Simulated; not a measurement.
Debugging an active-space calculation of BrGa (the Python package of the program (0.2.0)).

`cas.py`
```python
# -*- coding: utf-8 -*-
"""Static correlation in BrGa: natural occupations of an active space."""

import dft as az


def main():
    geometry_ang = [
        ("Ga", (0.0, 0.0, 0.0)),
        ("Br", (0.0, 0.0, 2.32)),
    ]
    brga = az.Crystal.molecule()
    for symbol, xyz in geometry_ang:
        brga = brga.atom(symbol, xyz)

    model = (
        brga.calculation()
        .basis(gaussian="def2-SVP")
        .hubbard("Ga", "p", u_eff=4.0)
        .correlation(active_electrons=6, active_orbitals=6)
    )
    for method in ["sc_nevpt2"]:
        r = (model if method is None else model.correlation(method)).run().report
        space = r["configurations"]
        state = space["states"][0]
        print(method or "casscf", f"total {r['free_energy_ev'] / 27.211386246:.6f} Ha, active-space state {state['energy']['hartree']:.6f} Ha, mean field {r['reference_energy_ev'] / 27.211386246:.6f} Ha")
        print("  determinants", state["n_determinants"], " natural occupations", [round(n, 3) for n in space["natural_occupations"]])
    print("effectively unpaired electrons, sum of min(n, 2 - n):", round(sum(min(n, 2 - n) for n in space["natural_occupations"]), 3))


if __name__ == "__main__":
    main()
```

Running `python cas.py` prints:
```text
Traceback (most recent call last):
  File "cas.py", line 32, in <module>
    main()
    ~~~~^^
  File "cas.py", line 23, in main
    r = (model if method is None else model.correlation(method)).run().report
        ~~~~~~~~~~~~~~~~~~~~~~~~~~~~~~~~~~~~~~~~~~~~~~~~~~~~~~~~~~~~^^
  ...
dft.RefusalError: invalid value for `basis.gaussian`: such a run doesn't read hamiltonian.hubbard; remove what it names
```
(Library frames cut from the traceback.)

Why does it end like this?

The fault: a Hubbard U isn't read in a Gaussian basis. The change:

```diff
--- before
+++ after
@@ -18,3 +18,2 @@
         .basis(gaussian="def2-SVP")
-        .hubbard("Ga", "p", u_eff=4.0)
         .correlation(active_electrons=6, active_orbitals=6)
```

With that change:

```console
$ python cas.py
sc_nevpt2 total -4495.597460 Ha, active-space state -4495.209832 Ha, mean field -4495.174132 Ha
  determinants 104  natural occupations [1.996, 1.987, 1.91, 0.046, 0.046, 0.015]
effectively unpaired electrons, sum of min(n, 2 - n): 0.215
```

Caveats:
- Total energies depend on the basis set; only differences at equal settings carry meaning.
- The geometry is a force-field or estimated start, not a minimum of this method, and the basis set is short of its limit. The active space starts as a window about the frontier orbitals and is then optimised, not chosen by chemistry.
- The spin state was assumed, and another may lie lower.
- Finished in 8 s on 1 thread of Arm Neoverse V1, on a shared host, peak memory 0.24 GiB.
